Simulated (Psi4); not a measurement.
# CH7BGe (SMILES C[BH][GeH3]): B3LYP/6-31G(d) (spherical functions)

Aim: the energy change on altering one bond length of CH7BGe at B3LYP/6-31G* (spherical functions), from 2 runs. 

The results are computed with Psi4 1.11.

### Step 1. The system as given

CH7BGe: 10 atoms, total charge 0, spin state singlet. SMILES: `C[BH][GeH3]`. The coordinates come from a PBE0-D4/def2-TZVP relaxation.

Bond lengths: C1–B2 1.548 Å, B2–Ge3 2.066 Å, C1–H4 1.093 Å, C1–H5 1.106 Å, C1–H6 1.091 Å, B2–H7 1.200 Å, Ge3–H8 1.544 Å, Ge3–H9 1.542 Å, Ge3–H10 1.542 Å. Some angles: C1–B2–Ge3 123.5°, C1–B2–H7 119.3°, Ge3–B2–H7 117.1°, B2–C1–H4 114.7°, B2–C1–H5 102.9°, B2–C1–H6 116.2°, B2–Ge3–H8 109.4°, B2–Ge3–H9 113.8°, B2–Ge3–H10 112.1°, H4–C1–H5 105.3°.

### Step 2. Energy and gradient at B3LYP/6-31G(d) (spherical functions)

Contents of ch7bge.json:

```json
{
  "schema_name": "qcschema_input",
  "schema_version": 1,
  "molecule": {
    "schema_name": "qcschema_molecule",
    "schema_version": 2,
    "symbols": ["C", "B", "Ge", "H", "H", "H", "H", "H", "H", "H"],
    "geometry": [-2.28902525, 1.60248775, -1.09547423, -0.02626719, -0.23243631, -1.36003589, 2.10005264, -1.48267912, 1.66598255, -3.72767375, 1.41446, -2.56435835, -1.41219233, 3.47199381, -1.4165387, -3.16925968, 1.69829687, 0.76685086, 0.61605072, -0.91028107, -3.42607346, 1.73552447, -4.36035406, 1.9809999, 1.37798829, -0.2435857, 4.2027509, 4.95202731, -1.0550341, 1.25118767],
    "molecular_charge": 0,
    "molecular_multiplicity": 1,
    "fix_symmetry": "c1"
  },
  "driver": "gradient",
  "model": {
    "method": "b3lyp",
    "basis": "6-31G*"
  },
  "keywords": {
    "puream": true,
    "e_convergence": 1e-09,
    "d_convergence": 1e-08,
    "scf_type": "pk",
    "dft_radial_points": 99,
    "dft_spherical_points": 590,
    "scf_properties": ["QUADRUPOLE", "MULLIKEN_CHARGES", "DIPOLE"]
  }
}
```

The run is started by

```
$ psi4 --qcschema ch7bge.json -n 1 --memory 1600MB
```

stdout:

```text
[...]
  Running in c1 symmetry.
[...]
  Nuclear repulsion =  160.491316113330925
[...]
  Multiplicity = 1
[...]
  Nalpha       = 25
  Nbeta        = 25
[...]
    Number of basis functions: 74
[...]
   @RKS iter   1: -2142.21968263424787   -2.02318e+00   3.74735e-02 DIIS/ADIIS
[...]
   @RKS iter  11: -2143.90520446623941   -2.13731e-11   8.73031e-09 DIIS
[...]
  @RKS Final Energy: -2143.90520446623941
   => Energetics <=
    Nuclear Repulsion Energy =            160.4913161133309245
    One-Electron Energy =               -3302.1132695180508563
    Two-Electron Energy =                1071.0904150869203022
    DFT Exchange-Correlation Energy =     -73.3736661484393409
    Empirical Dispersion Energy =           0.0000000000000000
    VV10 Nonlocal Energy =                  0.0000000000000000
    Total Energy =                      -2143.9052044662389562
[...]
 Multipole Moments:
 ------------------------------------------------------------------------------------
     Multipole            Electronic (a.u.)      Nuclear  (a.u.)        Total (a.u.)
 ------------------------------------------------------------------------------------
 L = 1.  Multiply by 2.5417464519 to convert [e a0] to [Debye]
 Dipole X            :          7.4022407           -7.7694069           -0.3671662
 Dipole Y            :         -5.3642620            5.6994566            0.3351946
 Dipole Z            :          5.0871413           -5.3471853           -0.2600439
 Magnitude           :                                                    0.5610609
 L = 2.  Multiply by 1.3450342976 to convert [e a0^2] to [Debye ang]
 Quadrupole XX       :       -196.2171471          171.8302459          -24.3869012
 Quadrupole XY       :        109.8732812         -109.8804753           -0.0071940
[...]
  -Total Gradient:
     Atom            X                  Y                   Z
    ------   -----------------  -----------------  -----------------
       1        0.000790656275    -0.002206058603     0.000190572772
       2       -0.002245207284     0.003063755189     0.002811466890
       3        0.000552049509    -0.000637461037     0.000870328942
       4        0.002184909106     0.000315669391     0.001374383679
       5       -0.000212511911    -0.002049702067     0.000180893663
       6        0.001559622972    -0.000176452108    -0.001777524525
       7        0.000065622232    -0.000239049030    -0.000171418974
       8       -0.000016051297     0.002954105802    -0.000708699636
       9        0.000379827677    -0.000922850679    -0.002795204705
      10       -0.003059872715    -0.000100074526     0.000024945356
[...]
```

Run time: 18 s. Hardware: 1 thread of Intel Xeon 6975P-C (Granite Rapids), shared host; peak memory 1.2 GiB.

### Step 3. The distorted shape

Contents of ch7bge.json:

```json
{
 "schema_name": "qcschema_input",
 "schema_version": 1,
 "molecule": {
  "schema_name": "qcschema_molecule",
  "schema_version": 2,
  "symbols": ["C", "B", "Ge", "H", "H", "H", "H", "H", "H", "H"],
  "geometry": [-1.56974069, 1.69649596, -0.36107375, 0.69301737, -0.13842811, -0.62563541, 2.81933721, -1.38867091, 2.40038304, -3.72767375, 1.41446, -2.56435835, -0.69290777, 3.56600201, -0.68213822, -2.44997512, 1.79230507, 1.50125135, 1.33533528, -0.81627287, -2.69167298, 2.45480904, -4.26634585, 2.71540038, 2.09727286, -0.14957749, 4.93715139, 5.67131187, -0.96102589, 1.98558815],
  "molecular_charge": 0,
  "molecular_multiplicity": 1,
  "fix_symmetry": "c1",
  "fix_com": true,
  "fix_orientation": true
 },
 "driver": "gradient",
 "model": {
  "method": "b3lyp",
  "basis": "6-31G*"
 },
 "keywords": {
  "reference": "rks",
  "puream": true,
  "e_convergence": 1e-09,
  "d_convergence": 1e-08,
  "scf_type": "pk",
  "dft_radial_points": 99,
  "dft_spherical_points": 590,
  "scf_properties": ["MULLIKEN_CHARGES", "WIBERG_LOWDIN_INDICES", "DIPOLE"]
 }
}
```

The run is started by

```
$ psi4 --qcschema ch7bge.json -n 1 --memory 1600MB
```

stdout, shortened:

```text
[...]
  Running in c1 symmetry.
[...]
  Nuclear repulsion =  158.716767606880637
[...]
  Multiplicity = 1
[...]
  Nalpha       = 25
  Nbeta        = 25
[...]
    Number of basis functions: 74
[...]
   @RKS iter   1: -2142.10151974679684   -2.07129e+00   3.75327e-02 DIIS/ADIIS
[...]
   @RKS iter  12: -2143.83279227071444   -5.91172e-12   7.39092e-09 DIIS
[...]
  @RKS Final Energy: -2143.83279227071444
   => Energetics <=
    Nuclear Repulsion Energy =            158.7167676068806372
    One-Electron Energy =               -3298.3360782722761542
    Two-Electron Energy =                1069.0548132716496639
    DFT Exchange-Correlation Energy =     -73.2682948769688949
    Empirical Dispersion Energy =           0.0000000000000000
    VV10 Nonlocal Energy =                  0.0000000000000000
    Total Energy =                      -2143.8327922707148900
[...]
 Multipole Moments:
[...]
  Mulliken Charges: (a.u.)
   Center  Symbol    Alpha    Beta     Spin     Total
       1     C     3.24254  3.24254  0.00000 -0.48509
       2     B     2.36579  2.36579  0.00000  0.26843
       3    GE    16.12852 16.12852  0.00000 -0.25703
       4     H     0.48677  0.48677  0.00000  0.02646
       5     H     0.41212  0.41212  0.00000  0.17576
       6     H     0.41160  0.41160  0.00000  0.17680
       7     H     0.50319  0.50319  0.00000 -0.00637
       8     H     0.48042  0.48042  0.00000  0.03916
       9     H     0.48708  0.48708  0.00000  0.02584
      10     H     0.48197  0.48197  0.00000  0.03605
[...]
  -Total Gradient:
     Atom            X                  Y                   Z
    ------   -----------------  -----------------  -----------------
       1        0.039902118090     0.006464818875     0.046055732141
       2        0.006443009395     0.003461037234     0.011019225788
       3        0.000390596001    -0.001120635591    -0.001165860919
       4       -0.059902652861    -0.009294528047    -0.062965267865
       5        0.006646821300    -0.001555488528     0.006731057486
       6        0.009420920975     0.001146467270     0.004247284922
       7       -0.001064106770    -0.000491973579    -0.001433039939
       8        0.000376168747     0.002673464456    -0.000227941670
       9        0.000312969332    -0.000873661335    -0.002721371584
      10       -0.002527860792    -0.000407707223     0.000460849660
[...]
```

Wall time 16 s (1 thread of Intel Xeon 6975P-C (Granite Rapids), shared host); peak memory 1.2 GiB.

### Step 4. Summary of results

Level: B3LYP/6-31G* (spherical functions).

```
                                                         quantity           value
                                        first shape: total energy  -2143.90520 Eh
                                       first shape: dipole moment          1.43 D
                                         first shape: HOMO energy        -7.50 eV
                                         first shape: LUMO energy        -1.64 eV
                                       first shape: HOMO–LUMO gap         5.85 eV
                            first shape: largest force on an atom      0.243 eV/Å
                                    distorted shape: total energy  -2143.83279 Eh
                                   distorted shape: dipole moment          0.87 D
                                     distorted shape: HOMO energy        -7.42 eV
                                     distorted shape: LUMO energy        -1.92 eV
                                   distorted shape: HOMO–LUMO gap         5.50 eV
                        distorted shape: largest force on an atom      4.494 eV/Å
energy change with the C1–H4 bond stretched from 1.093 to 1.639 Å        1.970 eV
```

In words: With the C1–H4 bond stretched from 1.093 to 1.639 Å the energy rises by 1.97 eV (190 kJ/mol). The first shape isn't relaxed at this level, so the change isn't measured from a minimum. Mulliken charges (distorted shape) run from -0.49 on C1 to +0.27 on B2; they depend strongly on the basis.
